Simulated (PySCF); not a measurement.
# C₂H₂BrN: NMR shieldings, spin-spin couplings, relativistic core levels, part 2 of 2

PySCF 2.14.0. Atoms count from 0. Earlier steps stand in the parts before.

### Step 8. NMR shieldings: PBE/pcJ-1 Br:dyall-v2z, spin-free

Job settings and geometry (Å):

```
{"job": {"kind": "hnmr", "xc": "PBE", "basis": {"default": "pcJ-1", "Br": "dyall-v2z"}, "rel": "sf"}, "charge": 0, "multiplicity": 1}
N      2.141324    -0.438690     0.048492
C      0.997537    -0.267093     0.019247
C     -0.437910    -0.069033    -0.017200
Br    -0.912523     1.811949    -0.031720
H     -0.907063    -0.519260     0.867491
H     -0.862263    -0.521926    -0.922926
```

Method: PBE/pcJ-1 Br:dyall-v2z GIAO NMR shielding, spin-free X2C, Gaussian nuclei, gas phase.

What it wrote:

```text
spin-free SCF
coarse grid: 27760 points
cycle   1  E = -2737.9682989190  dE =  2.528e-01  |g| = 4.821e-01  |ddm| = 2.297e+00
cycle   2  E = -2737.6496513428  dE =  3.186e-01  |g| = 1.222e+00  |ddm| = 1.407e+00
cycle   3  E = -2737.9981568484  dE = -3.485e-01  |g| = 2.268e-01  |ddm| = 1.096e+00
cycle   4  E = -2738.0085096050  dE = -1.035e-02  |g| = 5.979e-02  |ddm| = 1.561e-01
cycle   5  E = -2738.0091814585  dE = -6.719e-04  |g| = 2.600e-02  |ddm| = 7.201e-02
cycle   6  E = -2738.0093550178  dE = -1.736e-04  |g| = 9.211e-03  |ddm| = 3.519e-02
cycle   7  E = -2738.0093700775  dE = -1.506e-05  |g| = 2.287e-03  |ddm| = 6.654e-03
cycle   8  E = -2738.0093714429  dE = -1.365e-06  |g| = 5.430e-04  |ddm| = 2.778e-03
final grid: 57232 points
cycle   9  E = -2738.0095833926  dE = -6.028e-08  |g| = 1.253e-03  |ddm| = 9.608e-04
cycle  10  E = -2738.0095829485  dE =  4.441e-07  |g| = 1.689e-03  |ddm| = 1.387e-03
cycle  11  E = -2738.0095831896  dE = -2.411e-07  |g| = 1.199e-03  |ddm| = 1.552e-03
cycle  12  E = -2738.0095834663  dE = -2.767e-07  |g| = 4.015e-04  |ddm| = 9.083e-04
cycle  13  E = -2738.0095834966  dE = -3.032e-08  |g| = 7.792e-05  |ddm| = 2.823e-04
cycle  14  E = -2738.0095834981  dE = -1.448e-09  |g| = 7.304e-06  |ddm| = 7.799e-05
converged SCF energy = -2738.0095834981
check of the scalar solution
cycle   1  E = -2738.0095834981  dE = -2.738e+03  |FDS-SDF| = 7.304e-06
cycle   2  E = -2738.0095834981  dE = -1.046e-11  |FDS-SDF| = 6.347e-06
converged, E = -2738.0095834981

Field gradients (au) and densities at the nuclei (bohr^-3)
atom        Vxx        Vyy        Vzz        centre      nuclear mean
  0 N      0.3985     0.4905    -0.8890        205.828        205.823
  1 C      0.1362     0.1478    -0.2840        126.483        126.481
  2 C     -0.0477    -0.2696     0.3174        126.050        126.048
  3 Br    -4.5118    -4.7665     9.2783      40849.000      40789.066
  4 H     -0.1323    -0.1441     0.2763          0.473          0.473
  5 H     -0.1322    -0.1441     0.2763          0.473          0.473
without picture change
  3 Br                           9.5944                     66308.036

Core orbital energies (eV)
atom   shell        mean    spread
  3 Br 1s       -13301.607   0.000
  3 Br 2s        -1730.702   0.000
  3 Br 3s         -237.343   0.000
  3 Br 4s          -20.655   0.000
  3 Br 2p        -1526.521   0.145
  3 Br 3p         -172.859   0.458
  3 Br 3d          -66.193   0.457

Shielding tensors (ppm)
atom      isotropic    diamagn.    paramagn.     s11        s22        s33       span
  0 N       -52.03      340.17     -392.21    -216.35    -209.82     270.07     486.42
  1 C        62.00      258.05     -196.05     -59.33     -47.08     292.41     351.74
  2 C       157.40      246.48      -89.08     139.81     154.95     177.45      37.64
  3 Br     2104.70     3134.55    -1029.85    1479.62    1755.09    3079.39    1599.77
  4 H        27.74       27.22        0.53      21.00      26.76      35.47      14.47
  5 H        27.74       27.21        0.54      21.00      26.76      35.47      14.47
```

Run time: 6.5 s. Hardware: 1 thread of Arm Neoverse V2, shared host; peak memory 0.73 GiB.

### Step 9. Spin-spin couplings: PBE/pcJ-1 Br:dyall-v2z, spin-free

Job settings and geometry (Å):

```
{"job": {"kind": "hj", "xc": "PBE", "basis": {"default": "pcJ-1", "Br": "dyall-v2z"}, "rel": "sf", "atoms": [3]}, "charge": 0, "multiplicity": 1}
N      2.141324    -0.438690     0.048492
C      0.997537    -0.267093     0.019247
C     -0.437910    -0.069033    -0.017200
Br    -0.912523     1.811949    -0.031720
H     -0.907063    -0.519260     0.867491
H     -0.862263    -0.521926    -0.922926
```

Level: PBE/pcJ-1 Br:dyall-v2z indirect spin-spin coupling, X2C without spin-orbit coupling, Gaussian nuclei, gas phase.

What it wrote:

```text
spin-free SCF
coarse grid: 27760 points
cycle   1  E = -2737.9682989190  dE =  2.528e-01  |g| = 4.821e-01  |ddm| = 2.297e+00
cycle   2  E = -2737.6496513428  dE =  3.186e-01  |g| = 1.222e+00  |ddm| = 1.407e+00
cycle   3  E = -2737.9981568484  dE = -3.485e-01  |g| = 2.268e-01  |ddm| = 1.096e+00
cycle   4  E = -2738.0085096050  dE = -1.035e-02  |g| = 5.979e-02  |ddm| = 1.561e-01
cycle   5  E = -2738.0091814585  dE = -6.719e-04  |g| = 2.600e-02  |ddm| = 7.201e-02
cycle   6  E = -2738.0093550178  dE = -1.736e-04  |g| = 9.211e-03  |ddm| = 3.519e-02
cycle   7  E = -2738.0093700775  dE = -1.506e-05  |g| = 2.287e-03  |ddm| = 6.654e-03
cycle   8  E = -2738.0093714429  dE = -1.365e-06  |g| = 5.430e-04  |ddm| = 2.778e-03
final grid: 57232 points
cycle   9  E = -2738.0095833926  dE = -6.028e-08  |g| = 1.253e-03  |ddm| = 9.608e-04
cycle  10  E = -2738.0095829485  dE =  4.441e-07  |g| = 1.689e-03  |ddm| = 1.387e-03
cycle  11  E = -2738.0095831896  dE = -2.411e-07  |g| = 1.199e-03  |ddm| = 1.552e-03
cycle  12  E = -2738.0095834663  dE = -2.767e-07  |g| = 4.015e-04  |ddm| = 9.083e-04
cycle  13  E = -2738.0095834966  dE = -3.032e-08  |g| = 7.792e-05  |ddm| = 2.823e-04
cycle  14  E = -2738.0095834981  dE = -1.448e-09  |g| = 7.304e-06  |ddm| = 7.799e-05
converged SCF energy = -2738.0095834981
two-component SCF
cycle   1  E = -2738.0095834978  dE = -2.738e+03  |FDS-SDF| = 7.304e-06
cycle   2  E = -2738.0095834977  dE =  7.276e-12  |FDS-SDF| = 6.347e-06
converged, E = -2738.0095834977

Indirect spin-spin couplings
  i        j     bonds      J/Hz   K/1e19 T2/J   anisotropy/Hz
  3  79Br   0  15N    3        0.15       -0.49        -6.1
  3  79Br   1  13C    2        2.07        2.72        44.3
  3  79Br   2  13C    1     -104.69     -137.84       103.8
  3  79Br   4   1H    2       25.23        8.36       -36.0
  3  79Br   5   1H    2       25.23        8.36       -36.0
```

It took 11 s on 1 thread of Arm Neoverse V2, shared host; peak memory 0.6 GiB.

### Step 10. Shieldings side by side

| run | Br3 | C2 | N0 | C1 | H5 | H4 | time |
| --- | --- | --- | --- | --- | --- | --- | --- |
| step 3, PBE/pcJ-1 Br:dyall-v2z, spin–orbit | 2438.0 | 175.8 | -49.3 | 64.1 | 27.8 | 27.8 | 18 s |
| step 6, PBE/pcJ-1 Br:dyall-v2z, non-relativistic | 2122.7 | 158.5 | -51.7 | 62.2 | 27.8 | 27.8 | 5.1 s |
| step 8, PBE/pcJ-1 Br:dyall-v2z, spin-free | 2104.7 | 157.4 | -52.0 | 62.0 | 27.7 | 27.7 | 6.5 s |

### Step 11. Outcome

This closing draws on all 2 parts.

| quantity | value |
| --- | --- |
| point group | Cs |
| rotational constants (main isotopes) | 22.41, 2.18, 2.01 GHz |
| energy from spin-orbit coupling (step 3, PBE/pcJ-1 Br:dyall-v2z, spin–orbit) | -0.0783 Eh |
| shieldings (step 3, PBE/pcJ-1 Br:dyall-v2z, spin–orbit) | N0 -49.3, C1 64.1, C2 175.8, Br3 2438.0, H4 27.8, H5 27.8 ppm |
| energy from spin-orbit coupling (step 4, PBE/pcJ-1 Br:dyall-v2z, spin–orbit) | -0.0783 Eh |
| largest reduced coupling (step 4, PBE/pcJ-1 Br:dyall-v2z, spin–orbit) | Br3–C2: J = -87.7 Hz, K = -115·10¹⁹ T²/J |
| Br3 3d5/2 binding energy (step 5, PBE/pcJ-1 Br:dyall-v2z, spin–orbit) | 76.6 eV, 3d3/2 77.6 eV |
| energy from spin-orbit coupling (step 5, PBE/pcJ-1 Br:dyall-v2z, spin–orbit) | -0.0783 Eh |
| shieldings (step 6, PBE/pcJ-1 Br:dyall-v2z, non-relativistic) | N0 -51.7, C1 62.2, C2 158.5, Br3 2122.7, H4 27.8, H5 27.8 ppm |
| largest reduced coupling (step 7, PBE/pcJ-1 Br:dyall-v2z, non-relativistic) | Br3–C2: J = -90.1 Hz, K = -119·10¹⁹ T²/J |
| shieldings (step 8, PBE/pcJ-1 Br:dyall-v2z, spin-free) | N0 -52.0, C1 62.0, C2 157.4, Br3 2104.7, H4 27.7, H5 27.7 ppm |
| largest reduced coupling (step 9, PBE/pcJ-1 Br:dyall-v2z, spin-free) | Br3–C2: J = -104.7 Hz, K = -138·10¹⁹ T²/J |

In words: The optimisation took 6 steps and gained 0.023 eV; among the close pairs (by a distance rule), C2–H5 changed most, from 1.078 to 1.098 Å. In step 3, Br3 has the widest tensor, 1357 ppm. Br3 moves most between the runs, by 333 ppm; the labels say what changes from run to run.
